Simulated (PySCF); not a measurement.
# UMP2/STO-3G run of C2H2BCl2 (SMILES [H]/[C]=C\B(Cl)Cl)

Aim: the vertical ionisation energy of C2H2BCl2 at UMP2/STO-3G, from 2 runs. Input form: a Python script.

Program for the calculation: PySCF 2.14.0.

### Step 1. Starting point

C2H2BCl2 has 7 atoms, charge 0, and is taken as a doublet. As SMILES, `[H]/[C]=C\B(Cl)Cl`. The coordinates come from a GFN2-xTB relaxation.

Bond lengths: C1–C2 1.302 Å, C2–B3 1.570 Å, B3–Cl4 1.718 Å, B3–Cl5 1.716 Å, C1–H6 1.068 Å, C2–H7 1.087 Å. Angles: C1–C2–B3 126.3°, C2–B3–Cl4 119.6°, C2–B3–Cl5 121.2°, Cl4–B3–Cl5 119.2°, C1–C2–H7 118.6°, B3–C2–H7 115.1°, C2–C1–H6 136.5°.

### Step 2. A single-point energy at UMP2/STO-3G

Contents of start.xyz:

```xyz
7
C2H2BCl2
C      0.469540     0.035260     1.535910
C      0.298370    -0.537840     0.379440
B     -0.323810     0.123010    -0.901160
Cl    -0.469500    -0.796000    -2.345600
Cl    -0.863020     1.751730    -0.888820
H      0.281070     0.996890     1.959370
H      0.607350    -1.573050     0.260860
```

Contents of run.py:

```python
from pyscf import gto, mp

mol = gto.M(
    atom='start.xyz',
    spin=1,
    verbose=3,
    max_memory=1860,
    basis='sto-3g',
)

mf = mol.UHF()
mf.conv_tol = 1e-10
mf.kernel()
if not mf.converged:
    mf = mf.newton().run(mf.mo_coeff, mf.mo_occ)

pt = mp.MP2(mf, frozen=13).run()
e_final = pt.e_tot
print('E(%s) = %.9f' % ('MP2', e_final))
```

On the command line:

```
OMP_NUM_THREADS=1 python run.py
```

The program printed:

```text
converged SCF energy = -1009.49514881237  <S^2> = 1.0850573  2S+1 = 2.3108936
E(UMP2) = -1009.62393123659  E_corr = -0.128782424224385
E(SCS-UMP2) = -1009.62834925456  E_corr = -0.133200442186375
E(MP2) = -1009.623931237
```

Run time: 0.99 s. Hardware: 1 thread of Arm Neoverse V1, shared host; peak memory 0.12 GiB.

### Step 3. The singlet cation at the same level

start.xyz, as its differences from that of step 2:

```diff
@@ -1,3 +1,3 @@
 7
-C2H2BCl2
+
 C      0.469540     0.035260     1.535910
```

Contents of run.py:

```python
from pyscf import gto, mp

mol = gto.M(
    atom='start.xyz',
    charge=1,
    max_memory=1860,
    verbose=4,
    basis='sto-3g',
)

hf = mol.RHF()
hf.conv_tol = 1e-10
hf.kernel()
if not hf.converged:
    hf = hf.newton().run(hf.mo_coeff, hf.mo_occ)

pt = mp.MP2(hf, frozen=13).run()
energy = pt.e_tot
print(f'total energy: {energy:.8f} hartree')
```

On the command line:

```
OMP_NUM_THREADS=1 python run.py
```

The program printed:

```text
PySCF version 2.14.0

[INPUT] num. atoms = 7
[INPUT] num. electrons = 52
[INPUT] charge = 1
[INPUT] spin (= nelec alpha-beta = 2S) = 0
[INPUT] symmetry False subgroup None
[INPUT] Mole.unit = angstrom
[INPUT] Symbol           X                Y                Z      unit          X                Y                Z       unit  Magmom
[INPUT]  1 C      0.469540000000   0.035260000000   1.535910000000 AA    0.887302004528   0.066631743152   2.902449251981 Bohr   0.0
[INPUT]  2 C      0.298370000000  -0.537840000000   0.379440000000 AA    0.563837583786  -1.016370298836   0.717037680705 Bohr   0.0
[INPUT]  3 B     -0.323810000000   0.123010000000  -0.901160000000 AA   -0.611912216395   0.232455210583  -1.702945594413 Bohr   0.0
[INPUT]  4 Cl    -0.469500000000  -0.796000000000  -2.345600000000 AA   -0.887226415483  -1.504221995154  -4.432541597780 Bohr   0.0
[INPUT]  5 Cl    -0.863020000000   1.751730000000  -0.888820000000 AA   -1.630871440022   3.310289944184  -1.679626374036 Bohr   0.0
[INPUT]  6 H      0.281070000000   0.996890000000   1.959370000000 AA    0.531145321832   1.883849076318   3.702672676689 Bohr   0.0
[INPUT]  7 H      0.607350000000  -1.573050000000   0.260860000000 AA    1.147725161755  -2.972633680247   0.492953956854 Bohr   0.0

nuclear repulsion = 223.901403284986
number of shells = 21
number of NR pGTOs = 105
number of NR cGTOs = 35
basis = sto-3g
ecp = {}

******** <class 'pyscf.scf.hf.RHF'> ********
method = RHF
initial guess = minao
damping factor = 0
level_shift factor = 0
DIIS = <class 'pyscf.scf.diis.CDIIS'>
diis_start_cycle = 1
diis_space = 8
diis_damp = 0
SCF conv_tol = 1e-10
SCF conv_tol_grad = None
SCF max_cycles = 50
direct_scf = True
direct_scf_tol = 1e-13
Set gradient conv threshold to 1e-05
Initial guess from minao.
init E= -1009.7658985337
  HOMO = -0.268563964179489  LUMO = -0.0728258618069253  gap/eV = 5.32631
cycle= 1 E= -1009.01710894219  delta_E= 0.749  |g|= 0.555  |ddm|= 3.49
  HOMO = -0.546657772326318  LUMO = -0.36812387186398  gap/eV = 4.85815
cycle= 2 E= -1009.15903085773  delta_E= -0.142  |g|=  0.2  |ddm|= 1.36
  HOMO = -0.600038850487945  LUMO = -0.235729457423643  gap/eV = 9.91336
cycle= 3 E= -1009.17595645802  delta_E= -0.0169  |g|= 0.0616  |ddm|= 0.369
  HOMO = -0.60017523879384  LUMO = -0.231710445227395  gap/eV = 10.02644
cycle= 4 E= -1009.17883133419  delta_E= -0.00287  |g|= 0.037  |ddm|= 0.136
  HOMO = -0.600087469199375  LUMO = -0.224926840931647  gap/eV = 10.20864
cycle= 5 E= -1009.17990489399  delta_E= -0.00107  |g|= 0.0144  |ddm|= 0.0817
  HOMO = -0.598968038440798  LUMO = -0.223908850290363  gap/eV = 10.20588
cycle= 6 E= -1009.18029425353  delta_E= -0.000389  |g|= 0.00442  |ddm|= 0.0696
  HOMO = -0.599200289649207  LUMO = -0.221424116483894  gap/eV = 10.27981
cycle= 7 E= -1009.1803196181  delta_E= -2.54e-05  |g|= 0.000854  |ddm|= 0.0189
  HOMO = -0.599180860360887  LUMO = -0.22138060827097  gap/eV = 10.28047
cycle= 8 E= -1009.18032042404  delta_E= -8.06e-07  |g|= 0.000209  |ddm|= 0.00287
  HOMO = -0.599196233902166  LUMO = -0.221358648928173  gap/eV = 10.28148
cycle= 9 E= -1009.18032047303  delta_E= -4.9e-08  |g|= 5.45e-05  |ddm|= 0.000714
  HOMO = -0.599194467267363  LUMO = -0.221356001021884  gap/eV = 10.28151
cycle= 10 E= -1009.18032047715  delta_E= -4.12e-09  |g|= 1.16e-05  |ddm|= 0.000207
  HOMO = -0.599194910011127  LUMO = -0.221356264839397  gap/eV = 10.28151
cycle= 11 E= -1009.18032047732  delta_E= -1.75e-10  |g|= 3.15e-06  |ddm|= 3.99e-05
  HOMO = -0.599194513233841  LUMO = -0.2213570066894  gap/eV = 10.28148
cycle= 12 E= -1009.18032047734  delta_E= -1.41e-11  |g|= 6.81e-07  |ddm|= 1.25e-05
  HOMO = -0.599194511215788  LUMO = -0.221356886605153  gap/eV = 10.28149
Extra cycle  E= -1009.18032047734  delta_E= 3.18e-12  |g|= 3.42e-07  |ddm|= 1.42e-06
converged SCF energy = -1009.18032047734

******** <class 'pyscf.mp.mp2.RMP2'> ********
nocc = 13, nmo = 22
frozen orbitals 13
E(RMP2) = -1009.36076861519  E_corr = -0.180448137855603
E(SCS-RMP2) = -1009.36421594676  E_corr = -0.183895469423946
E_corr(same-spin) = -0.0376641876955127
E_corr(oppo-spin) = -0.142783950160091
total energy: -1009.36076862 hartree
```

Wall time 0.91 s (1 thread of Arm Neoverse V1, shared host); peak memory 0.12 GiB.

### Step 4. Results

At UMP2/STO-3G, 13 core orbitals frozen:

| quantity | value |
| --- | --- |
| doublet C2H2BCl2: total energy | -1009.62393 Eh |
| doublet C2H2BCl2: dipole moment (Hartree–Fock density) | 2.07 D |
| doublet C2H2BCl2: HOMO energy (Hartree–Fock orbitals) (highest over α and β) | -9.65 eV |
| doublet C2H2BCl2: LUMO energy (Hartree–Fock orbitals) (lowest over α and β) | 4.08 eV |
| doublet C2H2BCl2: correlation energy (13 core orbitals frozen) | -128.8 mEh |
| doublet C2H2BCl2: ⟨S²⟩ of the reference determinant | 1.085 |
| singlet cation: total energy | -1009.36077 Eh |
| singlet cation: HOMO energy (Hartree–Fock orbitals) | -16.30 eV |
| singlet cation: LUMO energy (Hartree–Fock orbitals) | -6.02 eV |
| singlet cation: HOMO–LUMO gap (Hartree–Fock orbitals) | 10.28 eV |
| singlet cation: correlation energy (13 core orbitals frozen) | -180.4 mEh |
| vertical ionisation energy (to the singlet cation) | 7.161 eV |

What this shows: The vertical ionisation energy comes to 7.16 eV (691 kJ/mol). Only the singlet of the ionised species was computed; a triplet could lie lower. In a minimal basis such a difference can be off by several eV, whatever the method. ⟨S²⟩ (doublet C2H2BCl2) is 1.09 where a pure doublet has 0.75: the reference is spin-contaminated.
